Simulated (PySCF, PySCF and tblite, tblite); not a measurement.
# C₆H₁₀O: conformers and averaged spectra, part 3 of 3

PySCF and tblite. Atoms count from 0. The steps go on from the part before.

## 13. The ensemble: properties at WP04/pcSseg-1 in chloroform

The job: settings as JSON, then the geometry in Å.

```
{"job": {"study": "conf", "smiles": "C=CC(=O)C(C)C", "search": {"seed": 2379, "n_embed": 90, "ff_keep": 18, "window": 3.0, "nmax": 10, "temps": [200, 250, 298.15, 350, 400], "t_ref": 298.15, "order": 0.002}, "level": {"nmr": {"xc": "WP04", "basis": "pcSseg-1", "solvent": "chloroform"}, "sp": {"xc": "B3LYP", "basis": "def2-SVP", "solvent": "chloroform"}, "j": {"xc": "B3LYP", "basis": {"default": "6-31G*", "H": "pcJ-1"}, "nuclei": ["H", "F", "P", "Si", "B"]}}, "kind": "conf"}, "charge": 0, "multiplicity": 1}
C      2.880944    -0.226298    -0.752421
C      1.648638     0.263492    -0.708117
C      0.504002    -0.567932    -0.266012
O      0.629129    -1.726037     0.058571
C     -0.831075     0.161141    -0.228927
C     -0.831270     1.080156     0.998302
C     -1.990735    -0.826458    -0.169939
H      3.064488    -1.247129    -0.457318
H      3.727693     0.354920    -1.076144
H      1.432377     1.280763    -1.002113
H     -0.913418     0.776236    -1.132023
H     -0.743957     0.486691     1.905774
H     -1.760964     1.643059     1.041404
H     -0.001785     1.783159     0.965345
H     -1.996704    -1.455795    -1.056698
H     -2.939104    -0.298482    -0.106751
H     -1.885258    -1.469457     0.700124
```

Standard output:

```text
conformer  sym    E(xTB)   E(DFT)   G(298.15 K)  weight  dipole/D
    1     C1      0.000    0.000    0.000   0.7358    3.142
    2     Cs      0.334    1.005    1.494   0.0591    3.229
    3     C1      1.012    0.642    0.757   0.2051    3.700

mean shielding (ppm) by class
class atoms           200 K      250 K   298.15 K      350 K      400 K
  0 C  0              37.19     37.192     37.191     37.187     37.183
  1 C  1             34.935     34.909     34.903     34.907     34.915
  2 C  2            -36.761    -36.906    -37.015    -37.105    -37.173
  3 O  3           -229.037   -231.354   -233.097   -234.553   -235.651
  4 C  4            127.138    127.383    127.558    127.697    127.798
  5 C  5,6            154.2     154.13    154.078    154.035    154.003
  6 H  7             25.325     25.341     25.352     25.361     25.368
  7 H  8             25.951     25.937     25.926     25.917      25.91
  8 H  9             25.453     25.472     25.486     25.497     25.505
  9 H  10            29.286     29.266     29.252     29.241     29.232
 10 H  11,12,13      30.811     30.809     30.808     30.806     30.805
```

It took 2.9 min on 1 thread of Arm Neoverse V1, shared host. This counts the runs that the step sums up.

The search (ETKDG and KDG, MMFF94s, GFN2-xTB) embedded 90 structures, kept 4 distinct ones after the force field and 4 after xTB; 3 were carried on (window 3.0 kcal/mol at the search's own energies). Energies: B3LYP/def2-SVP in chloroform with D3(BJ).

The conformers at 298 K:

```tsv
no.	group	mirror pair	ΔE xTB	ΔE DFT	ΔG	weight (%)	μ (D)	C0–C1–C2–O3 (°)	O3–C2–C4–C5 (°)	A, B, C (GHz)
1	C1	yes	0.00	0.00	0.00	73.6	3.14	-1	104	4.73, 1.80, 1.48
2	Cs	no	0.33	1.00	1.49	5.9	3.23	0	-118	3.97, 1.81, 1.69
3	C1	yes	1.01	0.64	0.76	20.5	3.70	-165	16	3.70, 2.14, 1.62
```

Energies in kcal/mol. ΔG holds xTB vibrations and rotation, symmetry numbers and mirror pairs.

Weights (%) by temperature:

```tsv
no.	200 K	250 K	298 K	350 K	400 K
1	83.9	78.1	73.6	69.7	66.7
3	13.3	17.5	20.5	23.0	24.9
2	2.7	4.4	5.9	7.3	8.5
```

Other ways of weighting, at the same temperature:

```tsv
scheme	1	3	2	mean μ (D)
DFT free energy	74	21	6	3.26
DFT energy, symmetry counted	70	24	6	3.28
DFT energy alone	66	22	12	3.28
xTB energy, symmetry counted	68	12	19	3.23
xTB free energy	72	11	18	3.22
lowest conformer only	100	0	0	3.14
equal weights	33	33	33	3.36
conformers found from three starts alone	78	22	0	3.26
```

Shifts against references run at the same level (¹H TMS 31.98, ¹³C TMS 175.7 ppm of shielding), by class of atoms, at 298 K:

```tsv
atoms	environment	no. 1	no. 3	no. 2	average
C2	ketone carbonyl carbon	212.0	215.3	212.6	212.7
C1	α carbon of a C=C–C=O unit	140.5	143.1	135.6	140.8
C0	β carbon of a C=C–C=O unit	138.5	138.0	139.8	138.5
C4	sp3 CH α to a carbonyl	49.4	42.6	51.5	48.1
C5, C6	methyl carbon	21.3	22.8	21.6	21.6
H7	hydrogen on a β carbon of a C=C–C=O unit	6.71	6.31	6.75	6.63
H9	hydrogen on an α carbon of a C=C–C=O unit	6.59	6.09	6.70	6.50
H8	hydrogen on a β carbon of a C=C–C=O unit	5.99	6.31	6.05	6.06
H10	hydrogen on an sp3 CH α to a carbonyl	2.63	3.16	2.48	2.73
H11, H12, H13 and 3 more	hydrogen on a methyl carbon	1.17	1.19	1.22	1.17
O3	ketone oxygen	-222.0 (σ)	-272.0 (σ)	-236.7 (σ)	-233.1 (σ)
```

Couplings (Hz, B3LYP/6-31G*+pcJ-1; one pair named for each class), from conformers that hold 100 % of the weight:

```tsv
pair	bonds	no. 1	no. 3	no. 2	average
H11–H12	2	-13.8	-13.8	-13.9	-13.8
H7–H9	3	16.6	18.4	16.7	17.0
H8–H9	3	11.1	13.1	11.3	11.5
H10–H11	3	6.9	7.0	7.2	7.0
```

Effective distances for nuclear Overhauser effects, ⟨r⁻⁶⟩^(−1/6) over all pairs of two classes (Å): H7···H8 1.84; H8···H9 2.46; H9···H10 2.52; H10···H11 2.61; H7···H10 2.78; H7···H9 3.06; H9···H11 3.26; H7···H11 4.21.

## 14. Shieldings, conformer 1: PBE0/pcSseg-1 in cyclohexane

The job: settings as JSON, then the geometry in Å.

```
{"job": {"xc": "PBE0", "basis": "pcSseg-1", "solvent": "cyclohexane", "grid": 0, "kind": "nmr", "pop": false}, "charge": 0, "multiplicity": 1}
C      2.880944    -0.226298    -0.752421
C      1.648638     0.263492    -0.708117
C      0.504002    -0.567932    -0.266012
O      0.629129    -1.726037     0.058571
C     -0.831075     0.161141    -0.228927
C     -0.831270     1.080156     0.998302
C     -1.990735    -0.826458    -0.169939
H      3.064488    -1.247129    -0.457318
H      3.727693     0.354920    -1.076144
H      1.432377     1.280763    -1.002113
H     -0.913418     0.776236    -1.132023
H     -0.743957     0.486691     1.905774
H     -1.760964     1.643059     1.041404
H     -0.001785     1.783159     0.965345
H     -1.996704    -1.455795    -1.056698
H     -2.939104    -0.298482    -0.106751
H     -1.885258    -1.469457     0.700124
```

Standard output:

```text
final grid: 13808 points
cycle   1  E = -309.2745148709  dE =  8.194e-01  |g| = 7.933e-01  |ddm| = 3.560e+00
cycle   2  E = -308.9615149176  dE =  3.130e-01  |g| = 1.506e+00  |ddm| = 2.268e+00
cycle   3  E = -309.3965152192  dE = -4.350e-01  |g| = 1.818e-01  |ddm| = 1.744e+00
cycle   4  E = -309.4040792720  dE = -7.564e-03  |g| = 4.868e-02  |ddm| = 1.825e-01
cycle   5  E = -309.4045982616  dE = -5.190e-04  |g| = 1.266e-02  |ddm| = 4.744e-02
cycle   6  E = -309.4046325992  dE = -3.434e-05  |g| = 4.435e-03  |ddm| = 1.189e-02
cycle   7  E = -309.4046368878  dE = -4.289e-06  |g| = 1.632e-03  |ddm| = 4.053e-03
cycle   8  E = -309.4046374936  dE = -6.058e-07  |g| = 3.812e-04  |ddm| = 1.884e-03
cycle   9  E = -309.4046375240  dE = -3.042e-08  |g| = 8.935e-05  |ddm| = 5.875e-04
cycle  10  E = -309.4046375257  dE = -1.716e-09  |g| = 2.873e-05  |ddm| = 9.931e-05
cycle  11  E = -309.4046375259  dE = -1.889e-10  |g| = 6.437e-06  |ddm| = 4.643e-05
converged SCF energy = -309.4046375259

GIAO shielding tensors (ppm)
atom      isotropic    diamagn.    paramagn.     s11        s22        s33       span
  0 C       47.801     252.876    -205.076    -72.238     36.615    179.025    251.263
  1 C       46.083     259.091    -213.008    -69.236     62.996    144.488    213.725
  2 C      -21.436     251.061    -272.497   -112.917    -51.290     99.899    212.816
  3 O     -250.474     402.350    -652.823   -801.195   -363.211    412.985   1214.179
  4 C      140.764     251.300    -110.536    123.915    134.546    163.830     39.915
  5 C      165.913     248.808     -82.895    152.575    158.521    186.643     34.068
  6 C      168.936     246.520     -77.584    158.903    162.213    185.694     26.791
  7 H       24.619      30.820      -6.201     21.666     23.628     28.563      6.898
  8 H       25.467      27.948      -2.481     22.912     25.138     28.351      5.440
  9 H       24.837      33.023      -8.186     20.515     23.871     30.125      9.610
 10 H       29.124      33.456      -4.332     24.981     28.939     33.452      8.471
 11 H       30.933      31.176      -0.243     27.304     29.195     36.300      8.995
 12 H       30.396      30.391       0.005     26.467     28.120     36.600     10.134
 13 H       30.216      31.306      -1.090     25.614     28.957     36.079     10.465
 14 H       30.539      29.911       0.629     26.460     27.672     37.486     11.025
 15 H       30.900      29.572       1.328     26.590     29.099     37.011     10.421
 16 H       30.229      30.657      -0.428     26.777     28.339     35.572      8.795
```

Run time: 11 s. Hardware: 1 thread of Arm Neoverse V1, shared host; peak memory 1.1 GiB.

Key values: HOMO -7.27 eV, LUMO -1.60 eV; dipole 3.03 D.

The input is unsound on purpose (integration grid far too coarse), so these values are not to be used.

## 15. Shieldings, conformer 2: PBE0/pcSseg-1 in cyclohexane

The job: settings as JSON, then the geometry in Å.

```
{"job": {"xc": "PBE0", "basis": "pcSseg-1", "solvent": "cyclohexane", "grid": 0, "kind": "nmr", "pop": false}, "charge": 0, "multiplicity": 1}
C      2.772651     0.237919     0.417465
C      1.462093     0.043096     0.495136
C      0.576095     0.354700    -0.648491
O      1.002770     0.795726    -1.692438
C     -0.908980     0.092117    -0.448163
C     -1.463910     0.960819     0.681762
C     -1.165626    -1.393118    -0.188335
H      3.206116     0.629015    -0.489330
H      3.442512     0.020470     1.232195
H      1.005744    -0.347276     1.391883
H     -1.404803     0.374648    -1.383139
H     -1.027560     0.690364     1.640240
H     -2.541888     0.831005     0.749321
H     -1.255056     2.011192     0.491210
H     -2.236660    -1.578105    -0.142499
H     -0.724444    -1.713014     0.752513
H     -0.746053    -1.997529    -0.989526
```

Standard output:

```text
final grid: 13808 points
cycle   1  E = -309.2739817652  dE =  8.165e-01  |g| = 7.915e-01  |ddm| = 3.547e+00
cycle   2  E = -308.9688360560  dE =  3.051e-01  |g| = 1.494e+00  |ddm| = 2.387e+00
cycle   3  E = -309.3945720051  dE = -4.257e-01  |g| = 1.851e-01  |ddm| = 1.842e+00
cycle   4  E = -309.4024167696  dE = -7.845e-03  |g| = 4.965e-02  |ddm| = 1.877e-01
cycle   5  E = -309.4029520292  dE = -5.353e-04  |g| = 1.428e-02  |ddm| = 5.133e-02
cycle   6  E = -309.4029962245  dE = -4.420e-05  |g| = 4.783e-03  |ddm| = 1.271e-02
cycle   7  E = -309.4030011701  dE = -4.946e-06  |g| = 1.780e-03  |ddm| = 4.250e-03
cycle   8  E = -309.4030018947  dE = -7.246e-07  |g| = 3.739e-04  |ddm| = 2.165e-03
cycle   9  E = -309.4030019239  dE = -2.926e-08  |g| = 7.322e-05  |ddm| = 6.894e-04
cycle  10  E = -309.4030019250  dE = -1.114e-09  |g| = 2.849e-05  |ddm| = 9.129e-05
cycle  11  E = -309.4030019252  dE = -1.893e-10  |g| = 5.238e-06  |ddm| = 4.416e-05
converged SCF energy = -309.4030019252

GIAO shielding tensors (ppm)
atom      isotropic    diamagn.    paramagn.     s11        s22        s33       span
  0 C       46.513     252.398    -205.884    -75.632     35.516    179.655    255.286
  1 C       51.981     260.325    -208.344    -68.861     63.104    161.700    230.561
  2 C      -21.893     249.623    -271.515   -113.529    -51.212     99.063    212.593
  3 O     -270.270     401.161    -671.431   -806.561   -365.637    361.388   1167.949
  4 C      139.164     249.870    -110.706    122.973    127.730    166.790     43.817
  5 C      167.127     248.500     -81.372    156.050    158.176    187.155     31.105
  6 C      166.980     248.531     -81.551    155.891    158.169    186.880     30.990
  7 H       24.584      30.578      -5.994     21.610     23.616     28.526      6.916
  8 H       25.402      28.483      -3.080     22.599     25.056     28.552      5.953
  9 H       24.749      33.697      -8.947     19.638     23.569     31.041     11.404
 10 H       29.166      32.922      -3.756     26.760     27.084     33.654      6.894
 11 H       30.560      31.072      -0.512     26.802     29.629     35.248      8.445
 12 H       30.427      29.698       0.729     26.751     27.811     36.717      9.966
 13 H       30.487      30.186       0.301     26.277     27.975     37.209     10.932
 14 H       30.423      29.775       0.649     26.749     27.815     36.706      9.957
 15 H       30.566      31.177      -0.611     26.810     29.636     35.251      8.441
 16 H       30.496      30.330       0.167     26.291     27.981     37.217     10.926
```

It took 11 s on 1 thread of Arm Neoverse V1, shared host; peak memory 0.91 GiB.

In short: HOMO -7.19 eV, LUMO -1.61 eV; dipole 3.15 D.

The input is unsound on purpose (integration grid far too coarse), so these values are not to be used.

## 16. Shieldings, conformer 3: PBE0/pcSseg-1 in cyclohexane

The job: settings as JSON, then the geometry in Å.

```
{"job": {"xc": "PBE0", "basis": "pcSseg-1", "solvent": "cyclohexane", "grid": 0, "kind": "nmr", "pop": false}, "charge": 0, "multiplicity": 1}
C      2.459270     0.275810    -0.128263
C      1.732793    -0.776981    -0.477200
C      0.318597    -1.040048    -0.120723
O     -0.144620    -2.149257    -0.264288
C     -0.513808     0.128230     0.383957
C     -1.806417    -0.371829     1.020726
C     -0.812826     1.053904    -0.801014
H      2.071866     1.087178     0.464839
H      3.493117     0.362311    -0.420244
H      2.181862    -1.580514    -1.047965
H      0.066289     0.679037     1.129968
H     -1.585791    -1.013241     1.870618
H     -2.377223    -0.951545     0.299807
H     -2.411437     0.465668     1.359474
H     -1.398430     0.523032    -1.548444
H      0.104962     1.404927    -1.266885
H     -1.385201     1.915347    -0.464272
```

Standard output:

```text
final grid: 13808 points
cycle   1  E = -309.2736421157  dE =  8.209e-01  |g| = 7.900e-01  |ddm| = 3.581e+00
cycle   2  E = -308.9667394524  dE =  3.069e-01  |g| = 1.492e+00  |ddm| = 2.130e+00
cycle   3  E = -309.3948998325  dE = -4.282e-01  |g| = 1.838e-01  |ddm| = 1.635e+00
cycle   4  E = -309.4026683539  dE = -7.769e-03  |g| = 4.877e-02  |ddm| = 1.846e-01
cycle   5  E = -309.4031898485  dE = -5.215e-04  |g| = 1.163e-02  |ddm| = 4.970e-02
cycle   6  E = -309.4032195978  dE = -2.975e-05  |g| = 3.748e-03  |ddm| = 1.229e-02
cycle   7  E = -309.4032224146  dE = -2.817e-06  |g| = 1.419e-03  |ddm| = 4.278e-03
cycle   8  E = -309.4032228468  dE = -4.322e-07  |g| = 4.511e-04  |ddm| = 1.256e-03
cycle   9  E = -309.4032228942  dE = -4.744e-08  |g| = 8.661e-05  |ddm| = 6.279e-04
cycle  10  E = -309.4032228960  dE = -1.759e-09  |g| = 2.749e-05  |ddm| = 1.004e-04
cycle  11  E = -309.4032228962  dE = -1.902e-10  |g| = 5.710e-06  |ddm| = 4.388e-05
converged SCF energy = -309.4032228962

GIAO shielding tensors (ppm)
atom      isotropic    diamagn.    paramagn.     s11        s22        s33       span
  0 C       49.886     257.710    -207.824    -72.788     50.836    171.609    244.397
  1 C       42.043     256.002    -213.958    -64.057     55.903    134.284    198.340
  2 C      -25.021     251.241    -276.262   -113.503    -59.604     98.043    211.546
  3 O     -313.172     401.792    -714.964   -923.378   -381.440    365.302   1288.680
  4 C      148.718     251.022    -102.305    128.180    153.517    164.456     36.276
  5 C      168.982     246.299     -77.317    158.810    162.743    185.391     26.581
  6 C      162.555     248.953     -86.398    142.125    159.105    186.434     44.309
  7 H       25.187      33.400      -8.212     21.906     24.522     29.134      7.228
  8 H       25.148      27.915      -2.766     22.958     24.959     27.528      4.570
  9 H       25.288      30.247      -4.959     23.499     24.022     28.344      4.845
 10 H       28.513      34.431      -5.918     23.813     28.469     33.257      9.444
 11 H       30.592      29.957       0.634     26.448     27.563     37.764     11.316
 12 H       30.274      30.599      -0.325     26.871     28.165     35.786      8.915
 13 H       30.842      29.822       1.020     26.562     29.058     36.906     10.345
 14 H       30.833      31.298      -0.466     27.269     29.031     36.198      8.928
 15 H       30.155      31.951      -1.795     25.352     29.678     35.437     10.085
 16 H       30.369      30.878      -0.509     26.544     28.106     36.456      9.912
```

Wall time 10 s (1 thread of Arm Neoverse V1, shared host); peak memory 1.1 GiB.

This run: HOMO -7.29 eV, LUMO -1.58 eV; dipole 3.59 D.

The input is unsound on purpose (integration grid far too coarse), so these values are not to be used.

## 17. The ensemble: properties at PBE0/pcSseg-1 in cyclohexane (faulty)

The job: settings as JSON, then the geometry in Å.

```
{"job": {"study": "conf", "smiles": "C=CC(=O)C(C)C", "search": {"seed": 2379, "n_embed": 90, "ff_keep": 18, "window": 3.0, "nmax": 10, "temps": [200, 250, 298.15, 350, 400], "t_ref": 298.15, "order": 0.002}, "level": {"nmr": {"xc": "PBE0", "basis": "pcSseg-1", "solvent": "cyclohexane", "grid": 0}, "change": "integration grid far too coarse", "top": 3}, "kind": "conf"}, "charge": 0, "multiplicity": 1}
C      2.880944    -0.226298    -0.752421
C      1.648638     0.263492    -0.708117
C      0.504002    -0.567932    -0.266012
O      0.629129    -1.726037     0.058571
C     -0.831075     0.161141    -0.228927
C     -0.831270     1.080156     0.998302
C     -1.990735    -0.826458    -0.169939
H      3.064488    -1.247129    -0.457318
H      3.727693     0.354920    -1.076144
H      1.432377     1.280763    -1.002113
H     -0.913418     0.776236    -1.132023
H     -0.743957     0.486691     1.905774
H     -1.760964     1.643059     1.041404
H     -0.001785     1.783159     0.965345
H     -1.996704    -1.455795    -1.056698
H     -2.939104    -0.298482    -0.106751
H     -1.885258    -1.469457     0.700124
```

Standard output:

```text
conformer  sym    E(xTB)   E(DFT)   G(298.15 K)  weight  dipole/D
    1     C1      0.000    0.000    0.000   0.7174    3.033
    2     Cs      0.334    0.866    1.356   0.0728    3.154
    3     C1      1.012    0.613    0.728   0.2099    3.586

mean shielding (ppm) by class
class atoms           200 K      250 K   298.15 K      350 K      400 K
  0 C  0             48.044     48.104     48.145     48.176     48.198
  1 C  1             45.741     45.689     45.664     45.652     45.647
  2 C  2            -21.956    -22.109    -22.222    -22.314    -22.382
  3 O  3           -260.012   -262.921   -265.072   -266.853   -268.186
  4 C  4            141.817    142.109    142.317    142.484    142.606
  5 C  5,6          167.178    167.104     167.05    167.005    166.972
  6 H  7             24.697      24.72     24.736     24.749     24.758
  7 H  8              25.42     25.406     25.395     25.387     25.381
  8 H  9             24.897     24.913     24.925     24.935     24.942
  9 H  10             29.04     29.016     28.999     28.985     28.975
 10 H  11,12,13      30.531     30.529     30.527     30.526     30.525
```

It took 32 s on 1 thread of Arm Neoverse V1, shared host. This counts the runs that the step sums up.

These numbers rest on a deliberate fault (integration grid far too coarse) and serve as a test alone.

Against the first level, at 298 K (shieldings, ppm; largest changes first):

```tsv
atoms	WP04/pcSseg-1 in chloroform	PBE0/pcSseg-1 in cyclohexane (faulty)	change
O3	-233.1	-265.1	-32.0
C2	-37.0	-22.2	+14.8
C4	127.6	142.3	+14.8
C5, C6	154.1	167.1	+13.0
C0	37.2	48.1	+11.0
C1	34.9	45.7	+10.8
H7	25.35	24.74	-0.62
H9	25.49	24.93	-0.56
H8	25.93	25.39	-0.53
H11, H12, H13 and 3 more	30.81	30.53	-0.28
```

Weights: from B3LYP/def2-SVP in chloroform energies 1: 74 %, 2: 6 %, 3: 21 %; from PBE0/pcSseg-1 in cyclohexane energies 1: 72 %, 2: 7 %, 3: 21 % (with a dispersion term where the level has one and the same thermal terms, so they don't follow from the SCF energies alone). Times: 2.9 min and 32 s.

## 18. What came out

This closing draws on all 3 parts.

| quantity | value |
| --- | --- |
| conformers | 3; the first in weight is no. 1 (C1), 74 % at 298 K |
| root-mean-square dipole | 3.27 D |
| averaged ¹³C shifts (WP04/pcSseg-1 in chloroform) | 212.7, 140.8, 138.5, 48.1, 21.6 ppm |
| averaged ¹H shifts (WP04/pcSseg-1 in chloroform) | 6.63, 6.50, 6.06, 2.73, 1.17 ppm |

At 298 K conformer 1 holds 74 % of the ensemble (84 % at 200 K, 67 % at 400 K). Among conformers over 5 %, C4 differs by 8.8 ppm, while the average moves by 0.7 ppm from 200 to 400 K. The level with a deliberate fault (integration grid far too coarse) differs from the sound values by up to 32.0 ppm; the change from WP04/pcSseg-1 in chloroform to PBE0/pcSseg-1 in cyclohexane (faulty) is part of that gap.
